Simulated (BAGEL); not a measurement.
# SiN2H5OF (SMILES N[Si](N)(O)F): a chain of runs

We compute the energy (HF/def2-SVP), then the energy (NEVPT2(2,2)/def2-SVP) of SiN2H5OF. 

The results are computed with BAGEL 1.2.2.

1 further run of the same task is left out (set aside as unsound or not needed).

## 1. The molecule

SiN2H5OF: 10 atoms, total charge 0, spin state singlet. SMILES: `N[Si](N)(O)F`. The O4–H10 distance was set to 1.293 Å, away from the relaxed value.

Bond lengths: N1–Si2 1.685 Å, Si2–N3 1.695 Å, Si2–O4 1.637 Å, Si2–F5 1.605 Å, N1–H6 1.004 Å, N1–H7 1.005 Å, N3–H8 1.005 Å, N3–H9 1.005 Å. Some angles: N1–Si2–N3 109.0°, N1–Si2–O4 103.8°, N1–Si2–F5 116.8°, N3–Si2–O4 119.6°, N3–Si2–F5 102.6°, O4–Si2–F5 105.7°, Si2–N1–H6 122.0°, Si2–N1–H7 121.9°, Si2–N3–H8 121.3°, Si2–N3–H9 121.7°. A long bond or contact: O4–H10 1.293 Å.

## 2. A single-point energy at HF/def2-SVP (density fitting with svp-jkfit) (run 1)

File input.json:

```json
{ "bagel" : [

{
  "title" : "molecule",
  "basis" : "svp",
  "df_basis" : "svp-jkfit",
  "angstrom" : true,
  "geometry" : [
    { "atom" : "N", "xyz" : [   -0.555038,    1.739539,    0.157841 ] },
    { "atom" : "Si", "xyz" : [   -0.075838,    0.147739,   -0.115659 ] },
    { "atom" : "N", "xyz" : [   -0.627938,   -0.820961,    1.160441 ] },
    { "atom" : "O", "xyz" : [    1.531762,    0.266739,   -0.402459 ] },
    { "atom" : "F", "xyz" : [   -0.693138,   -0.582961,   -1.403959 ] },
    { "atom" : "H", "xyz" : [   -1.467538,    1.967239,    0.509941 ] },
    { "atom" : "H", "xyz" : [   -0.092638,    2.516139,   -0.281459 ] },
    { "atom" : "H", "xyz" : [   -0.880438,   -1.782961,    1.013741 ] },
    { "atom" : "H", "xyz" : [   -0.378138,   -0.629561,    2.115141 ] },
    { "atom" : "H", "xyz" : [    2.068800,   -0.674900,   -1.106900 ] }
  ]
},
{
  "title" : "hf"
},
{
  "title" : "print",
  "file" : "orbitals.molden",
  "orbitals" : true
}

]}
```

Launch:

```sh
$ BAGEL_NUM_THREADS=1 BAGEL input.json > input.out
```

Output:

```text
* using 1 threads per process

  ===============================================================
  ===============================================================

  *** Geometry ***

  { "atom" : "N", "xyz" : [     -1.048870,      3.287252,      0.298276 ] },
  { "atom" : "Si", "xyz" : [     -0.143313,      0.279186,     -0.218564 ] },
  { "atom" : "N", "xyz" : [     -1.186631,     -1.551391,      2.192916 ] },
  { "atom" : "O", "xyz" : [      2.894611,      0.504064,     -0.760537 ] },
  { "atom" : "F", "xyz" : [     -1.309841,     -1.101637,     -2.653098 ] },
  { "atom" : "H", "xyz" : [     -2.773245,      3.717543,      0.963649 ] },
  { "atom" : "H", "xyz" : [     -0.175060,      4.754814,     -0.531880 ] },
  { "atom" : "H", "xyz" : [     -1.663787,     -3.369308,      1.915693 ] },
  { "atom" : "H", "xyz" : [     -0.714577,     -1.189698,      3.997037 ] },
  { "atom" : "H", "xyz" : [      3.909465,     -1.275376,     -2.091738 ] },

  Number of auxiliary basis functions:      526

  Since a DF basis is specified, we compute 2- and 3-index integrals:
    o Being stored without compression. Storage requirement is 0.041 GB

  Number of basis functions:       99
  Number of electrons      :       50

    * METHOD: MOLECULE                             0.28

  *** RHF ***

  === Nuclear Repulsion ===
   264.3362646203

      * DIIS with orbital gradients will be used.

  === RHF iteration (svp) ===
      0       -574.47423713          0.02254607           0.11
      1       -574.73110739          0.01332119           0.11
      2       -574.84856218          0.00155327           0.11
      3       -574.85031365          0.00075758           0.11
      4       -574.85077544          0.00011797           0.11
      5       -574.85079506          0.00003848           0.11
      6       -574.85079708          0.00001933           0.11
      7       -574.85079755          0.00000370           0.11
      8       -574.85079758          0.00000109           0.11
      9       -574.85079758          0.00000053           0.11
     10       -574.85079758          0.00000023           0.11
     11       -574.85079758          0.00000010           0.11
     12       -574.85079758          0.00000003           0.11
     13       -574.85079758          0.00000001           0.11
     14       -574.85079758          0.00000000           0.11
    * SCF iteration converged.

    * Permanent dipole moment:
           (   -0.102061,     0.269848,    -0.356056) a.u.

    * METHOD: HF                                   1.87

    * METHOD: PRINT                                0.02

  ===============================================================
```

Run time: 2.4 s. Hardware: 1 thread of Arm Neoverse V2, shared host; peak memory 0.15 GiB.

## 3. The energy at NEVPT2(2,2)/def2-SVP (density fitting with svp-jkfit) (run 2)

File job.json:

```json
{ "bagel": [

{
  "title": "molecule",
  "basis": "svp",
  "df_basis": "svp-jkfit",
  "angstrom": true,
  "geometry": [
    { "atom": "N", "xyz": [      -0.555038,       1.739539,       0.157841 ] },
    { "atom": "Si", "xyz": [      -0.075838,       0.147739,      -0.115659 ] },
    { "atom": "N", "xyz": [      -0.627938,      -0.820961,       1.160441 ] },
    { "atom": "O", "xyz": [       1.531762,       0.266739,      -0.402459 ] },
    { "atom": "F", "xyz": [      -0.693138,      -0.582961,      -1.403959 ] },
    { "atom": "H", "xyz": [      -1.467538,       1.967239,       0.509941 ] },
    { "atom": "H", "xyz": [      -0.092638,       2.516139,      -0.281459 ] },
    { "atom": "H", "xyz": [      -0.880438,      -1.782961,       1.013741 ] },
    { "atom": "H", "xyz": [      -0.378138,      -0.629561,       2.115141 ] },
    { "atom": "H", "xyz": [       2.068800,      -0.674900,      -1.106900 ] }
  ]
},

{ "title": "hf" },

{ "title": "casscf", "nstate": 1, "nact": 2, "nclosed": 24, "active": [20, 26], "maxiter": 200, "natocc": true },

{ "title": "nevpt2", "nstate": 1, "nact": 2, "nclosed": 24, "active": [20, 26], "maxiter": 200, "natocc": true, "ncore": 9 },

{ "title": "print", "file": "orbitals.molden", "orbitals": true }

]}
```

Launch:

```sh
$ BAGEL_NUM_THREADS=1 BAGEL job.json > job.out
```

Output:

```text
* using 1 threads per process

  ===============================================================
  ===============================================================

  *** Geometry ***

  { "atom" : "N", "xyz" : [     -1.048870,      3.287252,      0.298276 ] },
  { "atom" : "Si", "xyz" : [     -0.143313,      0.279186,     -0.218564 ] },
  { "atom" : "N", "xyz" : [     -1.186631,     -1.551391,      2.192916 ] },
  { "atom" : "O", "xyz" : [      2.894611,      0.504064,     -0.760537 ] },
  { "atom" : "F", "xyz" : [     -1.309841,     -1.101637,     -2.653098 ] },
  { "atom" : "H", "xyz" : [     -2.773245,      3.717543,      0.963649 ] },
  { "atom" : "H", "xyz" : [     -0.175060,      4.754814,     -0.531880 ] },
  { "atom" : "H", "xyz" : [     -1.663787,     -3.369308,      1.915693 ] },
  { "atom" : "H", "xyz" : [     -0.714577,     -1.189698,      3.997037 ] },
  { "atom" : "H", "xyz" : [      3.909465,     -1.275376,     -2.091738 ] },

  Number of auxiliary basis functions:      526

  Since a DF basis is specified, we compute 2- and 3-index integrals:
    o Being stored without compression. Storage requirement is 0.041 GB

  Number of basis functions:       99
  Number of electrons      :       50

    * METHOD: MOLECULE                             0.28

  *** RHF ***

  === Nuclear Repulsion ===
   264.3362646203

      * DIIS with orbital gradients will be used.

  === RHF iteration (svp) ===
      0       -574.47423713          0.02254607           0.11
      1       -574.73110739          0.01332119           0.11
      2       -574.84856218          0.00155327           0.11
      3       -574.85031365          0.00075758           0.11
      4       -574.85077544          0.00011797           0.11
      5       -574.85079506          0.00003848           0.11
      6       -574.85079708          0.00001933           0.11
      7       -574.85079755          0.00000370           0.11
      8       -574.85079758          0.00000109           0.11
      9       -574.85079758          0.00000053           0.11
     10       -574.85079758          0.00000023           0.11
     11       -574.85079758          0.00000010           0.11
     12       -574.85079758          0.00000003           0.11
     13       -574.85079758          0.00000001           0.11
     14       -574.85079758          0.00000000           0.11
    * SCF iteration converged.

    * Permanent dipole moment:
           (   -0.102061,     0.269848,    -0.356056) a.u.

    * METHOD: HF                                   1.85

  ---------------------------
      CASSCF calculation
  ---------------------------

    ==== Active orbitals : =====
         Orbital 20
         Orbital 26
    ============================

    * nstate   :      1
    * nclosed  :     24
    * nact     :      2
    * nvirt    :     73
  === CASSCF iteration (svp) ===

    * Using the second-order algorithm

      0  0      -574.85187737     2.30e-04      0.03

      1  0      -574.87959365     1.97e-03      0.52

      2  0      -574.88575237     5.43e-04      0.65

      3  0      -574.88597273     2.45e-04      0.70

      4  0      -574.88599179     9.88e-05      0.68

      5  0      -574.88599427     3.79e-05      0.69

      6  0      -574.88599461     1.42e-05      0.68

      7  0      -574.88599466     5.32e-06      0.69

      8  0      -574.88599467     1.98e-06      0.69

      9  0      -574.88599467     7.38e-07      0.70

     10  0      -574.88599467     2.75e-07      0.65

     11  0      -574.88599467     1.02e-07      0.62

     12  0      -574.88599467     3.81e-08      0.58

     13  0      -574.88599467     1.42e-08      0.56

     14  0      -574.88599467     5.28e-09      0.51

    * Second-order optimization converged. *

     guess   0:   closed 1.                   open ..

  === FCI iteration ===

      0  0      -574.84939173     1.02e-01      0.00
      1  0      -574.88557974     8.80e-03      0.00
      2  0 *    -574.88599467     9.19e-16      0.00

     * ci vector, state   0, <S^2> = 0.0000
       2.     0.9841418032
       .2    -0.1773835146

    * METHOD: CASSCF                               9.20

    * freezing 9 orbitals

  === DF-NEVPT2 calculation ===

    * 3-index integral transformation done
    * assembly done

      NEVPT2 correlation energy:   -0.7794491263      0.30

          (+0)     -0.6958587255
          (+0)'    -0.0347389266
          (+1)     -0.0075313962
          (+1)'    -0.0000000000
          (+2)     -0.0006142799
          (-1)     -0.0355269470
          (-1)'     0.0000000000
          (-2)     -0.0051788510

      NEVPT2 total energy:       -575.6654437956

    * METHOD: NEVPT2                               0.51

    * METHOD: PRINT                                0.02

  ===============================================================
```

Run time: 12 s. Hardware: 1 thread of Arm Neoverse V2, shared host; peak memory 0.15 GiB.

## 4. Results

| quantity | value |
| --- | --- |
| run 1, HF/def2-SVP: total energy | -574.85080 Eh |
| run 1, HF/def2-SVP: dipole moment | 1.16 D |
| run 1, HF/def2-SVP: HOMO energy | -11.23 eV |
| run 1, HF/def2-SVP: LUMO energy | 3.11 eV |
| run 1, HF/def2-SVP: HOMO–LUMO gap | 14.34 eV |
| run 2, NEVPT2(2,2)/def2-SVP: total energy | -575.66544 Eh |
